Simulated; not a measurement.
# CaBe2Ge2: one candidate structure

Aim: relax CaBe2Ge2 from this start, YAl2Si2 type (P-3m1, No. 164), and see where it ends.

Computed with an electronic-structure code (DFT PBE, scalar-relativistic, plane waves, PAW, unless a step's input says otherwise).

**1. The system as given**

Symmetry: P-3m1, No. 164, trigonal system. Conventional cell: a = 3.964 Å, b = 3.964 Å, c = 6.218 Å, α = 90.00°, β = 90.00°, γ = 120.00°. Around Ca (site symmetry -3m) lie 6 Be at 2.80 Å and 6 Ge at 3.18 Å. Around Be (site symmetry 3m) lie 4 Ge at 2.36 to 2.39 Å. Around Ge (site symmetry 3m) lie 4 Be at 2.36 to 2.39 Å.

Structure file:

```cif
data_structure
_symmetry_space_group_name_H-M 'P-3m1'
_symmetry_Int_Tables_number 164
_cell_length_a 3.9637
_cell_length_b 3.9637
_cell_length_c 6.2181
_cell_angle_alpha 90.000
_cell_angle_beta 90.000
_cell_angle_gamma 120.000
_cell_volume 84.60
loop_
_atom_site_label
_atom_site_type_symbol
_atom_site_symmetry_multiplicity
_atom_site_Wyckoff_symbol
_atom_site_fract_x
_atom_site_fract_y
_atom_site_fract_z
_atom_site_occupancy
Ca1 Ca 1 a 0.00000 0.00000 0.00000 1
Be1 Be 2 d 0.33333 0.66667 0.25990 1
Ge1 Ge 2 d 0.33333 0.66667 0.64440 1
```

This is candidate A: YAl2Si2 type (P-3m1, No. 164).

**2. Probe: one point at the start (candidate A)**

input.yaml

```yaml
crystal:
  lattice:
    - [3.9636816107, 0.0, 0.0]
    - [-1.9818408054, 3.4326489674, 0.0]
    - [0.0, 0.0, 6.2181119051]
  atoms:
    - { symbol: Ca, position: [0.0, 0.0, 0.0] }
    - { symbol: Be, position: [0.3333333333, 0.6666666667, 0.2599] }
    - { symbol: Be, position: [0.6666666667, 0.3333333333, 0.7401] }
    - { symbol: Ge, position: [0.3333333333, 0.6666666667, 0.6444] }
    - { symbol: Ge, position: [0.6666666667, 0.3333333333, 0.3556] }
basis:
  ecutwfc: 420
kpoints:
  mp_grid: { grid: [6, 6, 4] }
hamiltonian:
  xc: pbe
scf:
  occupations: { method: gaussian, width: 0.1 }
  lower_state_search: "off"
output:
  forces: true
  stress: true
  eigenvalues: true
```

Started as:

```
$ dft run input.yaml --threads 1 --pin off --max-ram 2560MiB --backend cpu --events-out ev --progress --plain --runs-dir out
```

Log, shortened:

```text
[...]
SCF converged after 8 iterations
Free energy (F): -10591.643205 eV
[...]
E sigma→0 (E₀):  -10591.635471 eV
Entropy (-TS):   -0.015470 eV (-3.094 meV/atom)
Fermi energy:    8.557414 eV
[...]
--- Forces (eV/Å), atoms counted from 1 ---
  atom   1  Ca     0.00000000    -0.00000000     0.00000000
  atom   2  Be     0.00000000     0.00000000     1.06503044
  atom   3  Be     0.00000000    -0.00000000    -1.06503044
  atom   4  Ge     0.00000000     0.00000000     1.58771628
  atom   5  Ge     0.00000000    -0.00000000    -1.58771628
[...]
--- Stress (GPa, compression-positive) ---
        0.654623      -0.000000      -0.000000
       -0.000000       0.654623      -0.000000
       -0.000000      -0.000000       8.941410
  P = ⅓ Tr σ = 3.4169 GPa (34.169 kbar)
--- Band table (eV; the first three rows and the last of 24) ---
  k-point 0: bands = ["-31.5366", "-15.7460", "-15.7420", "-15.7420", "-15.7150", "-15.7150", "-15.6957", "-15.6757", "-15.6757", "-15.6483", "-15.6483", "-12.6700", "-12.5619", "-12.5619", "-2.8874", "1.1565", "4.0738", "7.4886", "7.4886", "8.8917", "10.3995", "10.3995", "11.1375", [...]
[...]
```

Wall time 3.4 s (1 thread of Arm Neoverse V1, shared host); peak memory 0.35 GiB.

The probe gives pressure 3.4 GPa, largest force 1.59 eV/Å, gap on this mesh none (metal). With stress or forces this large, a rough relaxation on a coarse mesh goes ahead of the careful one.

(Continued in part 2 of 3.)
